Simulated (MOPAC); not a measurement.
# CHOSbSe (SMILES O=[C]1[Se][SbH]1) at PM6-D3H4X

What is the vertical ionisation energy of CHOSbSe at PM6-D3H4X? 

Program for the calculation: MOPAC 23.2.5.

17 further runs of the same task are left out: 1 that didn't finish, 16 set aside as unsound or not needed.

## Step 1: The structure to begin with

CHOSbSe has 5 atoms, charge 0, and is taken as a singlet. As SMILES, `O=[C]1[Se][SbH]1`. Geometry: optimised at PM6-D3H4X.

Bond lengths: O1–C2 1.188 Å, C2–Se3 1.968 Å, C2–Sb4 2.216 Å, Sb4–H5 1.712 Å. Angles: O1–C2–Se3 129.0°, O1–C2–Sb4 143.7°, Se3–C2–Sb4 87.4°, C2–Sb4–H5 97.3°.

## Step 2: Vibrational wavenumbers at PM6-D3H4X

Contents of calc.mop:

```
PM6-D3H4X THERMO(298,398,100) FORCE AUX(PRECISION=6) THREADS=1
CHOSbSe frequencies

O      0.865723 +1    -1.614947 +1     0.720383 +1
C      0.147888 +1    -0.719878 +1     0.412359 +1
Se    -1.669024 +1    -0.793894 +1    -0.339715 +1
Sb    -0.022826 +1     1.488136 +1     0.340614 +1
H      0.685011 +1     1.711810 +1    -1.201695 +1
```

Launch:

```bash
mopac calc.mop
```

calc.out:

```text
MOPAC v23.2.5
PM6-D3H4X CALCULATION RESULTS
[...]
           Empirical Formula: C H O Se Sb  =     5 atoms
      MOLECULAR POINT GROUP   :   C1
[...]
 DIPOLE           X         Y         Z       TOTAL
 POINT-CHG.     4.882    -6.178     0.879     7.924
 HYBRID        -2.031     1.903    -2.190     3.542
 SUM            2.851    -4.275    -1.310     5.303
          GRADIENT NORM =   0.02673
[...]
          ZERO POINT ENERGY       9.901 KCAL/MOL
[...]
 FREQUENCY           242.10         C 2 -- Se3         +36.5% (153.1%)      2.3%
[...]
 FREQUENCY           281.77         C 2 -- Sb4         +32.9% ( 76.5%)     99.3%
[...]
 FREQUENCY           534.00         O 1 -- C 2         +33.5% ( 87.4%)      0.1%
[...]
 FREQUENCY           624.52         Sb4 -- H 5         +82.6% ( 90.6%)      0.8%
[...]
 FREQUENCY          1835.63         O 1 -- C 2         +59.1% (100.0%)     99.9%
[...]
 FREQUENCY          2083.57         Sb4 -- H 5        +100.0% (100.0%)    100.0%
[...]
   TEMP. (K)   PARTITION FUNCTION   H.O.F.    ENTHALPY  HEAT CAPACITY ENTROPY
                                   KCAL/MOL   CAL/MOLE    CAL/K/MOL  CAL/K/MOL
 298.00  VIB.     0.3336D+01                  1329.1422     9.7971     6.8546
         ROT.     0.4042D+06                   888.2803     2.9808    28.6351
         INT.     0.1349D+07                  2217.4225    12.7779    35.4896
         TRA.     0.3366D+28                  1480.4672     4.9680    42.1950
         TOT.                       25.732    3697.8897    17.7459    77.6847
 298.00  VIB.     0.3336D+01                  1329.1422     9.7971     6.8546
         ROT.     0.4042D+06                   888.2803     2.9808    28.6351
[...]
           FORCE CONSTANT IN CARTESIAN COORDINATES (Millidynes/A)
    ATOM   CHEMICAL       X               Y               Z
   NUMBER   SYMBOL  FORCE CONSTANT  FORCE CONSTANT  FORCE CONSTANT
      1       O       14.324137        0.728551        0.309230
      2       C       14.252368        1.750471        1.234939
      3      Se        1.226740        3.355108        0.143202
      4      Sb        1.552527        2.458896        2.684412
      5       H        0.163695        0.227510        2.496424
[...]
 * JOB ENDED NORMALLY *
[...]
```

It took 0.1 s on 1 thread of Arm Neoverse V2, shared host.

## Step 3: The doublet cation: a single-point energy at PM6-D3H4X

Contents of input.mop:

```
disp charge=1 uhf 1scf pm6-d3h4x threads=1 aux(precision=6)
CHOSbSe, PM6-D3H4X

O      0.865723 +1    -1.614947 +1     0.720383 +1
C      0.147888 +1    -0.719878 +1     0.412359 +1
Se    -1.669024 +1    -0.793894 +1    -0.339715 +1
Sb    -0.022826 +1     1.488136 +1     0.340614 +1
H      0.685011 +1     1.711810 +1    -1.201695 +1
```

Launch:

```bash
mopac input.mop
```

input.out:

```text
MOPAC v23.2.5
PM6-D3H4X CALCULATION RESULTS
[...]
           Empirical Formula: C H O Se Sb  =     5 atoms
      MOLECULAR POINT GROUP   :   C1
[...]
     SCF FIELD WAS ACHIEVED
[...]
                              SUM =        216.18982 KCAL/MOL = FINAL HEAT OF FORMATION
          TOTAL ENERGY            =       -684.33485 EV
          ELECTRONIC ENERGY       =      -1651.35981 EV
          CORE-CORE REPULSION     =        967.02496 EV
          COSMO AREA              =        129.93 SQUARE ANGSTROMS
          COSMO VOLUME            =        123.76 CUBIC ANGSTROMS
          IONIZATION POTENTIAL    =         13.831469 EV
          ALPHA SOMO LUMO (EV)    =        -13.971 -5.907
          BETA  SOMO LUMO (EV)    =        -13.831 -7.908
          NO. OF ALPHA ELECTRONS  =         11
          NO. OF BETA  ELECTRONS  =         10
          MOLECULAR WEIGHT        =        229.7283         POINT GROUP:  C1
[...]
                             CARTESIAN COORDINATES
   1    O        0.865723000    -1.614947000     0.720383000
   2    C        0.147888000    -0.719878000     0.412359000
   3   Se       -1.669024000    -0.793894000    -0.339715000
   4   Sb       -0.022826000     1.488136000     0.340614000
   5    H        0.685011000     1.711810000    -1.201695000
           Empirical Formula: C H O Se Sb  =     5 atoms
      MOLECULAR POINT GROUP   :   C1
[...]
              NET ATOMIC CHARGES AND DIPOLE CONTRIBUTIONS
  ATOM NO.   TYPE          CHARGE      No. of ELECS.   s-Pop       p-Pop       d-Pop
    1          O          -0.104434        6.1044     1.85456     4.24988
    2          C          -0.036061        4.0361     1.28956     2.74650
    3         Se           0.323020        5.6770     1.99613     3.68085
    4         Sb           0.857387        4.1426     1.65063     2.48435     0.00763
    5          H          -0.039912        1.0399     1.03991
 DIPOLE           X         Y         Z       TOTAL
 POINT-CHG.    -0.802     3.711     0.048     3.797
 HYBRID         0.963    -2.742    -1.879     3.460
 SUM            0.161     0.969    -1.831     2.078
[...]
                    (S**2)  =    1.113065
[...]
 * JOB ENDED NORMALLY *
[...]
```

Run time: 0.04 s. Hardware: 1 thread of Arm Neoverse V2, shared host.

## Step 4: Summary of results

Level: PM6-D3H4X.

| quantity | value |
| --- | --- |
| run 2, PM6-D3H4X: heat of formation | 25.7 kcal/mol |
| run 2, PM6-D3H4X: lowest harmonic wavenumber | 242 cm⁻¹ |
| run 2, PM6-D3H4X: highest harmonic wavenumber | 2084 cm⁻¹ |
| run 2, PM6-D3H4X: zero-point energy | 41.4 kJ/mol |
| doublet cation: total energy | -25.14884 Eh |
| doublet cation: HOMO energy (over α and β) | -13.83 eV |
| doublet cation: LUMO energy (over α and β) | -7.91 eV |
| doublet cation: dispersion energy | -0.67 kJ/mol |
| doublet cation: heat of formation | 216.2 kcal/mol |
| doublet cation: ⟨S²⟩ | 1.113 |
| vertical ionisation energy (to the doublet cation) | 8.259 eV |

In words: Removing an electron at fixed nuclei costs 8.26 eV (190 kcal/mol). All 9 modes (run 2, PM6-D3H4X) are real, so the shape is a minimum at this level. ⟨S²⟩ (doublet cation) is 1.11 where a pure doublet has 0.75: the reference is spin-contaminated.
